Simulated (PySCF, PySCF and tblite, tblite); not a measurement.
# C6H10O2: conformers and averaged spectra

Which conformers does C6H10O2 (`CC(=O)OC1CCC1`) populate, and what do their averaged NMR parameters look like?

Computed with tblite 0.8.0 (tight binding) and PySCF 2.14.0 (DFT, with response routines of our own); each step states its level. Atoms count from 0 throughout.

## (1) The molecule as given

18 atoms, charge 0, multiplicity 1; geometry from: MMFF94s geometry.

Bonds of the start (Å): C0–C1 1.51, C0–H10 1.11, C0–H8 1.12, C0–H9 1.11, C1–O2 1.20, C1–O3 1.34, C4–C5 1.54, C4–C7 1.54, C4–H11 1.09, C5–C6 1.54, C5–H12 1.09, C5–H13 1.09, C6–C7 1.54, C6–H14 1.09, C6–H15 1.09, C7–H16 1.09, C7–H17 1.09, O3–C4 1.42.

## (2) GFN2-xTB relaxation, conformer 1

What the job is given:

```
{"job": {"xc": "GFN2-xTB", "basis": "xTB", "kind": "relax"}, "charge": 0, "multiplicity": 1}
C      3.149000    -0.003800    -0.051500
C      1.817200    -0.346300    -0.668400
O      1.670900    -0.871200    -1.740100
O      0.814800     0.024700     0.134100
C     -0.522200    -0.195400    -0.296500
C     -1.435100    -0.821900     0.768100
C     -2.464400     0.289700     0.509400
C     -1.410400     1.059000    -0.302500
H      3.540600     0.909900    -0.557700
H      3.023000     0.189800     1.030500
H      3.861400    -0.839000    -0.234700
H     -0.503300    -0.733900    -1.247400
H     -1.757000    -1.843000     0.579000
H     -0.984800    -0.760500     1.756100
H     -3.300500    -0.045800    -0.099500
H     -2.847300     0.796400     1.391600
H     -0.951100     1.868800     0.259600
H     -1.713500     1.422900    -1.281100
```

Command:

```bash
$ OMP_NUM_THREADS=1 python ens_run.py task.json out
```

One launch serves the whole session.

Output:

```text
step      E/eV     max force
  0    -709.66757    0.837
  1    -709.68997    0.409
  2    -709.69777    0.254
  3    -709.69866    0.134
  4    -709.69911    0.092
  5    -709.69917    0.080
  6    -709.69924    0.029
  7    -709.69927    0.016
  8    -709.69928    0.013
  9    -709.69929    0.005
 10    -709.69929    0.005
 11    -709.69929    0.003
```

Relaxing gained 0.032 eV and moved the atoms by 0.01 Å on average (rms).

**GFN2-xTB relaxation, conformer 2**

What the job is given:

```
{"job": {"xc": "GFN2-xTB", "basis": "xTB", "kind": "relax"}, "charge": 0, "multiplicity": 1}
C      3.025200    -0.075600    -0.406700
C      1.520200    -0.156200    -0.486900
O      0.910900    -0.599800    -1.423400
O      0.978500     0.326500     0.635800
C     -0.431000     0.349600     0.829500
C     -1.333100     1.027100    -0.214000
C     -2.332500    -0.129000    -0.048300
C     -1.245100    -0.944100     0.670200
H      3.382400    -0.851600     0.309900
H      3.451400    -0.263500    -1.410800
H      3.325200     0.925200    -0.022600
H     -0.539300     0.790700     1.823300
H     -1.681200     2.027200     0.034600
H     -0.875400     1.033900    -1.199100
H     -3.164100     0.126400     0.604900
H     -2.715400    -0.558700    -0.969600
H     -0.755400    -1.649800     0.005200
H     -1.526800    -1.446500     1.593100
```

Output:

```text
step      E/eV     max force
  0    -709.61865    0.846
  1    -709.64129    0.412
  2    -709.64921    0.261
  3    -709.65012    0.131
  4    -709.65049    0.132
  5    -709.65062    0.058
  6    -709.65066    0.027
  7    -709.65070    0.015
  8    -709.65071    0.015
  9    -709.65073    0.009
 10    -709.65073    0.005
 11    -709.65073    0.004
 12    -709.65073    0.004
```

Gain 0.032 eV; displacement 0.01 Å root mean square.

## (3) Shieldings, conformer 1: KT3/pcSseg-1 in water

What the job is given:

```
{"job": {"xc": "KT3", "basis": "pcSseg-1", "solvent": "water", "kind": "nmr", "pop": true}, "charge": 0, "multiplicity": 1}
C      3.148950    -0.003322    -0.052978
C      1.817494    -0.346103    -0.669782
O      1.670470    -0.871989    -1.740901
O      0.815573     0.025242     0.133425
C     -0.521698    -0.195325    -0.296189
C     -1.434747    -0.821976     0.768215
C     -2.464098     0.289471     0.509163
C     -1.409988     1.058987    -0.302338
H      3.536802     0.888797    -0.540975
H      3.035417     0.187775     1.009124
H      3.848675    -0.815928    -0.226655
H     -0.502996    -0.734048    -1.246911
H     -1.756384    -1.843059     0.579014
H     -0.984882    -0.760610     1.756356
H     -3.300108    -0.045997    -0.099777
H     -2.847209     0.796431     1.391105
H     -0.951069     1.868963     0.259932
H     -1.712965     1.423036    -1.280865
```

Output:

```text
coarse grid: 14888 points
cycle   1  E = -390.5698161747  dE =  1.049e+00  |g| = 1.063e+00  |ddm| = 3.817e+00
cycle   2  E = -389.9393819688  dE =  6.304e-01  |g| = 2.032e+00  |ddm| = 2.392e+00
cycle   3  E = -390.7508639497  dE = -8.115e-01  |g| = 4.465e-01  |ddm| = 1.857e+00
cycle   4  E = -390.7900367085  dE = -3.917e-02  |g| = 1.315e-01  |ddm| = 3.930e-01
cycle   5  E = -390.7924699824  dE = -2.433e-03  |g| = 5.772e-02  |ddm| = 1.088e-01
cycle   6  E = -390.7931930349  dE = -7.231e-04  |g| = 1.011e-02  |ddm| = 4.537e-02
cycle   7  E = -390.7932131170  dE = -2.008e-05  |g| = 3.536e-03  |ddm| = 1.043e-02
cycle   8  E = -390.7932159499  dE = -2.833e-06  |g| = 6.952e-04  |ddm| = 3.668e-03
final grid: 143384 points
cycle   9  E = -390.8651403745  dE = -2.541e-04  |g| = 1.897e-02  |ddm| = 7.127e-02
cycle  10  E = -390.8649971167  dE =  1.433e-04  |g| = 3.397e-02  |ddm| = 3.553e-02
cycle  11  E = -390.8651990127  dE = -2.019e-04  |g| = 3.320e-03  |ddm| = 2.315e-02
cycle  12  E = -390.8652012392  dE = -2.227e-06  |g| = 1.113e-03  |ddm| = 2.779e-03
cycle  13  E = -390.8652014326  dE = -1.934e-07  |g| = 4.961e-04  |ddm| = 9.862e-04
cycle  14  E = -390.8652014809  dE = -4.835e-08  |g| = 4.959e-05  |ddm| = 3.931e-04
cycle  15  E = -390.8652014813  dE = -4.352e-10  |g| = 2.535e-05  |ddm| = 6.124e-05
converged SCF energy = -390.8652014813

GIAO shielding tensors (ppm)
atom      isotropic    diamagn.    paramagn.     s11        s22        s33       span
  0 C      162.477     249.588     -87.112    141.410    154.558    191.462     50.052
  1 C       20.893     250.084    -229.192    -66.225     57.020     71.884    138.110
  2 O      -36.371     406.440    -442.811   -277.453   -135.667    304.007    581.460
  3 O       76.540     404.933    -328.393    -91.483    156.886    164.216    255.699
  4 C      117.547     246.757    -129.210     77.695    124.641    150.306     72.611
  5 C      151.157     250.722     -99.565    127.947    148.469    177.056     49.109
  6 C      169.434     253.601     -84.167    158.361    168.504    181.438     23.077
  7 C      150.930     250.739     -99.809    127.635    148.029    177.126     49.492
  8 H       29.335      27.256       2.079     26.719     27.097     34.190      7.471
  9 H       29.700      30.599      -0.898     25.164     30.049     33.888      8.724
 10 H       29.731      26.337       3.394     26.193     27.937     35.064      8.872
 11 H       25.802      34.323      -8.521     21.791     26.413     29.202      7.410
 12 H       29.146      31.034      -1.888     25.772     26.981     34.685      8.913
 13 H       29.328      32.153      -2.826     26.536     28.502     32.946      6.410
 14 H       29.927      30.015      -0.088     26.924     27.479     35.377      8.454
 15 H       29.819      29.413       0.406     26.119     27.195     36.144     10.025
 16 H       29.373      32.286      -2.912     26.538     28.607     32.974      6.436
 17 H       29.157      31.217      -2.059     25.759     27.100     34.613      8.854
```

Run time: 39 s. Hardware: 1 thread of Arm Neoverse N1, shared host; peak memory 0.75 GiB.

Key values: HOMO -6.59 eV, LUMO -0.69 eV; dipole 2.46 D.

## (4) Single-point energy, conformer 1: B3LYP/def2-SVP in water

The job, as its differences from that of step 3:

```diff
@@ -1,2 +1,2 @@
-{"job": {"xc": "KT3", "basis": "pcSseg-1", "solvent": "water", "kind": "nmr", "pop": true}, "charge": 0, "multiplicity": 1}
+{"job": {"xc": "B3LYP", "basis": "def2-SVP", "solvent": "water", "kind": "sp"}, "charge": 0, "multiplicity": 1}
 C      3.148950    -0.003322    -0.052978
```

Output:

```text
coarse grid: 14888 points
cycle   1  E = -384.5561553430  dE =  1.145e+00  |g| = 9.484e-01  |ddm| = 4.630e+00
cycle   2  E = -384.2343703786  dE =  3.218e-01  |g| = 1.609e+00  |ddm| = 2.251e+00
cycle   3  E = -384.7195467990  dE = -4.852e-01  |g| = 2.610e-01  |ddm| = 1.561e+00
cycle   4  E = -384.7324872866  dE = -1.294e-02  |g| = 7.754e-02  |ddm| = 2.764e-01
cycle   5  E = -384.7334156404  dE = -9.284e-04  |g| = 2.736e-02  |ddm| = 7.045e-02
cycle   6  E = -384.7335798158  dE = -1.642e-04  |g| = 4.579e-03  |ddm| = 2.565e-02
cycle   7  E = -384.7335841571  dE = -4.341e-06  |g| = 1.330e-03  |ddm| = 5.437e-03
final grid: 143384 points
cycle   8  E = -384.8189494547  dE = -4.488e-05  |g| = 7.362e-03  |ddm| = 3.145e-02
cycle   9  E = -384.8189379762  dE =  1.148e-05  |g| = 1.040e-02  |ddm| = 1.629e-02
cycle  10  E = -384.8189622962  dE = -2.432e-05  |g| = 1.171e-03  |ddm| = 9.426e-03
cycle  11  E = -384.8189625466  dE = -2.503e-07  |g| = 2.567e-04  |ddm| = 1.081e-03
cycle  12  E = -384.8189625549  dE = -8.368e-09  |g| = 1.550e-04  |ddm| = 3.154e-04
cycle  13  E = -384.8189625594  dE = -4.432e-09  |g| = 2.761e-05  |ddm| = 1.361e-04
cycle  14  E = -384.8189625595  dE = -1.412e-10  |g| = 7.142e-06  |ddm| = 3.151e-05
converged SCF energy = -384.8189625595
```

Run time: 19 s. Hardware: 1 thread of Arm Neoverse N1, shared host; peak memory 0.64 GiB.

This run: HOMO -7.65 eV, LUMO 0.29 eV; dipole 2.38 D.

## (5) Shieldings, conformer 2: KT3/pcSseg-1 in water

What the job is given:

```
{"job": {"xc": "KT3", "basis": "pcSseg-1", "solvent": "water", "kind": "nmr", "pop": false}, "charge": 0, "multiplicity": 1}
C      3.025091    -0.075648    -0.405208
C      1.520201    -0.156186    -0.485701
O      0.911102    -0.599504    -1.422556
O      0.978256     0.326830     0.636342
C     -0.431232     0.349837     0.829847
C     -1.333115     1.027074    -0.214060
C     -2.332498    -0.129052    -0.048321
C     -1.245051    -0.943999     0.670198
H      3.381200    -0.831777     0.291216
H      3.452548    -0.258563    -1.386064
H      3.324922     0.899494    -0.032549
H     -0.539642     0.790784     1.823780
H     -1.681145     2.027213     0.034469
H     -0.875036     1.033844    -1.198981
H     -3.164227     0.126516     0.604518
H     -2.715364    -0.559232    -0.969373
H     -0.755450    -1.649277     0.004699
H     -1.526213    -1.446542     1.593031
```

Output:

```text
coarse grid: 14888 points
cycle   1  E = -390.5670141480  dE =  1.054e+00  |g| = 1.062e+00  |ddm| = 3.799e+00
cycle   2  E = -389.9569939399  dE =  6.100e-01  |g| = 2.008e+00  |ddm| = 2.349e+00
cycle   3  E = -390.7479571319  dE = -7.910e-01  |g| = 4.456e-01  |ddm| = 1.839e+00
cycle   4  E = -390.7871792664  dE = -3.922e-02  |g| = 1.235e-01  |ddm| = 3.753e-01
cycle   5  E = -390.7892231142  dE = -2.044e-03  |g| = 5.712e-02  |ddm| = 1.019e-01
cycle   6  E = -390.7899175639  dE = -6.944e-04  |g| = 1.067e-02  |ddm| = 4.517e-02
cycle   7  E = -390.7899406932  dE = -2.313e-05  |g| = 3.301e-03  |ddm| = 1.094e-02
cycle   8  E = -390.7899431410  dE = -2.448e-06  |g| = 7.768e-04  |ddm| = 3.644e-03
final grid: 143384 points
cycle   9  E = -390.8609416124  dE = -2.598e-04  |g| = 1.815e-02  |ddm| = 6.730e-02
cycle  10  E = -390.8608093807  dE =  1.322e-04  |g| = 3.259e-02  |ddm| = 3.440e-02
cycle  11  E = -390.8609946470  dE = -1.853e-04  |g| = 3.489e-03  |ddm| = 2.247e-02
cycle  12  E = -390.8609970105  dE = -2.364e-06  |g| = 1.266e-03  |ddm| = 2.875e-03
cycle  13  E = -390.8609972738  dE = -2.633e-07  |g| = 4.407e-04  |ddm| = 1.032e-03
cycle  14  E = -390.8609973137  dE = -3.989e-08  |g| = 5.477e-05  |ddm| = 3.871e-04
cycle  15  E = -390.8609973143  dE = -5.892e-10  |g| = 2.147e-05  |ddm| = 6.262e-05
converged SCF energy = -390.8609973143

GIAO shielding tensors (ppm)
atom      isotropic    diamagn.    paramagn.     s11        s22        s33       span
  0 C      160.673     248.639     -87.965    135.590    153.793    192.637     57.046
  1 C       17.393     252.572    -235.180    -69.805     56.508     65.475    135.281
  2 O      -76.423     408.413    -484.836   -332.796   -165.779    269.306    602.102
  3 O      104.715     403.873    -299.158    -26.811    125.190    215.767    242.578
  4 C      108.322     246.228    -137.906     75.594     99.048    150.324     74.730
  5 C      154.158     252.152     -97.994    127.821    157.344    177.309     49.489
  6 C      170.237     252.761     -82.524    158.195    170.330    182.187     23.992
  7 C      154.295     252.180     -97.885    128.030    157.407    177.448     49.418
  8 H       29.243      27.860       1.383     26.032     28.041     33.656      7.624
  9 H       30.045      27.403       2.642     26.331     28.550     35.252      8.921
 10 H       29.481      28.562       0.919     25.617     28.941     33.885      8.269
 11 H       26.977      32.096      -5.119     23.053     27.908     29.970      6.917
 12 H       29.401      31.015      -1.614     25.769     27.102     35.333      9.564
 13 H       28.230      33.455      -5.225     25.071     29.098     30.521      5.450
 14 H       30.014      29.987       0.027     27.073     27.326     35.644      8.571
 15 H       29.829      30.320      -0.491     26.029     27.494     35.963      9.934
 16 H       28.249      33.475      -5.226     25.098     29.116     30.532      5.434
 17 H       29.409      31.018      -1.609     25.765     27.116     35.347      9.582
```

Run time: 37 s. Hardware: 1 thread of Arm Neoverse N1, shared host; peak memory 0.77 GiB.

Key values: HOMO -6.37 eV, LUMO -0.76 eV; dipole 2.24 D.

## (6) Single-point energy, conformer 2: B3LYP/def2-SVP in water

The job, as its differences from that of step 5:

```diff
@@ -1,2 +1,2 @@
-{"job": {"xc": "KT3", "basis": "pcSseg-1", "solvent": "water", "kind": "nmr", "pop": false}, "charge": 0, "multiplicity": 1}
+{"job": {"xc": "B3LYP", "basis": "def2-SVP", "solvent": "water", "kind": "sp"}, "charge": 0, "multiplicity": 1}
 C      3.025091    -0.075648    -0.405208
```

Output:

```text
coarse grid: 14888 points
cycle   1  E = -384.5542404751  dE =  1.150e+00  |g| = 9.454e-01  |ddm| = 4.563e+00
cycle   2  E = -384.2456522831  dE =  3.086e-01  |g| = 1.587e+00  |ddm| = 2.279e+00
cycle   3  E = -384.7168116135  dE = -4.712e-01  |g| = 2.597e-01  |ddm| = 1.628e+00
cycle   4  E = -384.7296929558  dE = -1.288e-02  |g| = 7.332e-02  |ddm| = 2.619e-01
cycle   5  E = -384.7305009859  dE = -8.080e-04  |g| = 2.724e-02  |ddm| = 6.625e-02
cycle   6  E = -384.7306607535  dE = -1.598e-04  |g| = 4.790e-03  |ddm| = 2.557e-02
cycle   7  E = -384.7306655772  dE = -4.824e-06  |g| = 1.243e-03  |ddm| = 5.787e-03
final grid: 143384 points
cycle   8  E = -384.8152694028  dE = -4.706e-05  |g| = 7.156e-03  |ddm| = 4.147e-02
cycle   9  E = -384.8152582791  dE =  1.112e-05  |g| = 1.017e-02  |ddm| = 1.589e-02
cycle  10  E = -384.8152816676  dE = -2.339e-05  |g| = 1.194e-03  |ddm| = 9.449e-03
cycle  11  E = -384.8152819275  dE = -2.600e-07  |g| = 2.550e-04  |ddm| = 1.143e-03
cycle  12  E = -384.8152819358  dE = -8.299e-09  |g| = 1.566e-04  |ddm| = 3.155e-04
cycle  13  E = -384.8152819404  dE = -4.515e-09  |g| = 2.603e-05  |ddm| = 1.276e-04
cycle  14  E = -384.8152819405  dE = -1.284e-10  |g| = 7.019e-06  |ddm| = 3.035e-05
converged SCF energy = -384.8152819405
```

It took 20 s on 1 thread of Arm Neoverse N1, shared host; peak memory 0.64 GiB.

Key values: HOMO -7.43 eV, LUMO 0.20 eV; dipole 2.21 D.

## (7) Boltzmann average: properties at KT3/pcSseg-1 in water

What the job is given:

```
{"job": {"study": "conf", "smiles": "CC(=O)OC1CCC1", "search": {"seed": 7937, "n_embed": 90, "ff_keep": 18, "window": 3.0, "nmax": 8, "temps": [220, 260, 298.15, 340, 380], "t_ref": 298.15, "order": 0.001}, "level": {"nmr": {"xc": "KT3", "basis": "pcSseg-1", "solvent": "water"}, "sp": {"xc": "B3LYP", "basis": "def2-SVP", "solvent": "water"}}, "kind": "conf"}, "charge": 0, "multiplicity": 1}
C      3.148950    -0.003322    -0.052978
C      1.817494    -0.346103    -0.669782
O      1.670470    -0.871989    -1.740901
O      0.815573     0.025242     0.133425
C     -0.521698    -0.195325    -0.296189
C     -1.434747    -0.821976     0.768215
C     -2.464098     0.289471     0.509163
C     -1.409988     1.058987    -0.302338
H      3.536802     0.888797    -0.540975
H      3.035417     0.187775     1.009124
H      3.848675    -0.815928    -0.226655
H     -0.502996    -0.734048    -1.246911
H     -1.756384    -1.843059     0.579014
H     -0.984882    -0.760610     1.756356
H     -3.300108    -0.045997    -0.099777
H     -2.847209     0.796431     1.391105
H     -0.951069     1.868963     0.259932
H     -1.712965     1.423036    -1.280865
```

Output:

```text
conformer  sym    E(xTB)   E(DFT)   G(298.15 K)  weight  dipole/D
    1     C1      0.000    0.000    0.000   0.9423    2.377
    2     C1      1.120    1.328    1.655   0.0577    2.208

mean shielding (ppm) by class
class atoms           220 K      260 K   298.15 K      340 K      380 K
  0 C  0            162.433    162.404    162.373    162.337    162.302
  1 C  1             20.808     20.751     20.691     20.621     20.555
  2 O  2            -37.342    -37.989    -38.682    -39.478    -40.241
  3 O  3             77.223     77.678     78.165     78.725     79.262
  4 C  4            117.324    117.175    117.015    116.832    116.656
  5 C  5,7          151.121    151.172    151.227    151.291    151.351
  6 C  6            169.454    169.467    169.481    169.496    169.512
  7 H  8,9,10        29.589     29.589     29.589     29.589     29.589
  8 H  11             25.83     25.849      25.87     25.893     25.915
  9 H  12,17         29.158     29.162     29.167     29.172     29.176
 10 H  13,16         29.324     29.306     29.286     29.264     29.243
 11 H  14            29.929      29.93     29.932     29.934     29.935
 12 H  15            29.819     29.819      29.82      29.82      29.82
```

The search (ETKDG and KDG, MMFF94s, GFN2-xTB) embedded 90 structures, kept 3 distinct ones after the force field and 2 after xTB; 2 were carried on (window 3.0 kcal/mol at the search's own energies). Energies: B3LYP/def2-SVP in water with D3(BJ).

The conformers at 298 K:

| no. | group | mirror pair | ΔE xTB | ΔE DFT | ΔG | weight (%) | μ (D) | O2–C1–O3–C4 (°) | C1–O3–C4–C5 (°) | A, B, C (GHz) |
| --- | --- | --- | --- | --- | --- | --- | --- | --- | --- | --- |
| 1 | C1 | no | 0.00 | 0.00 | 0.00 | 94.2 | 2.38 | -1 | 134 | 5.31, 1.10, 1.07 |
| 2 | C1 | no | 1.12 | 1.33 | 1.66 | 5.8 | 2.21 | 0 | -54 | 4.84, 1.33, 1.26 |

Energies in kcal/mol. ΔG holds xTB vibrations and rotation, symmetry numbers and mirror pairs.

Weights (%) by temperature:

| no. | 220 K | 260 K | 298 K | 340 K | 380 K |
| --- | --- | --- | --- | --- | --- |
| 1 | 97.6 | 96.0 | 94.2 | 92.2 | 90.3 |
| 2 | 2.4 | 4.0 | 5.8 | 7.8 | 9.7 |

Other ways of weighting, at the same temperature:

| scheme | 1 | 2 | mean μ (D) |
| --- | --- | --- | --- |
| DFT free energy | 94 | 6 | 2.37 |
| DFT energy, symmetry counted | 90 | 10 | 2.36 |
| DFT energy alone | 90 | 10 | 2.36 |
| xTB energy, symmetry counted | 87 | 13 | 2.35 |
| xTB free energy | 92 | 8 | 2.36 |
| lowest conformer only | 100 | 0 | 2.38 |
| equal weights | 50 | 50 | 2.29 |
| conformers found from three starts alone | 100 | 0 | 2.38 |

Shifts against references run at the same level (1H TMS 31.74, 13C TMS 185.6 ppm of shielding), by class of atoms, at 298 K:

| atoms | environment | no. 1 | no. 2 | average |
| --- | --- | --- | --- | --- |
| C1 | ester carbonyl carbon | 164.7 | 168.2 | 164.9 |
| C4 | sp3 CH bonded to O | 68.0 | 77.2 | 68.5 |
| C5, C7 | sp3 CH2 in a ring | 34.5 | 31.3 | 34.3 |
| C0 | methyl carbon α to a carbonyl | 23.1 | 24.9 | 23.2 |
| C6 | sp3 CH2 in a ring | 16.1 | 15.3 | 16.1 |
| H11 | hydrogen on an sp3 CH bonded to O | 5.94 | 4.76 | 5.87 |
| H12, H17 | hydrogen on an sp3 CH2 in a ring | 2.59 | 2.33 | 2.57 |
| H13, H16 | hydrogen on an sp3 CH2 in a ring | 2.39 | 3.50 | 2.45 |
| H8, H9, H10 | hydrogen on a methyl carbon α to a carbonyl | 2.15 | 2.15 | 2.15 |
| H15 | hydrogen on an sp3 CH2 in a ring | 1.92 | 1.91 | 1.92 |
| H14 | hydrogen on an sp3 CH2 in a ring | 1.81 | 1.72 | 1.81 |
| O2 | ester carbonyl oxygen | -36.4 (σ) | -76.4 (σ) | -38.7 (σ) |
| O3 | ester alkoxy oxygen | 76.5 (σ) | 104.7 (σ) | 78.2 (σ) |

Effective distances for nuclear Overhauser effects, ⟨r⁻⁶⟩^(−1/6) over all pairs of two classes (Å): H14···H15 1.77; H12···H13 1.99; H13···H15 2.45; H11···H12 2.47; H12···H14 2.47; H12···H15 2.97; H11···H13 3.04; H13···H14 3.05.

(Part 1 of 2 ends here.)
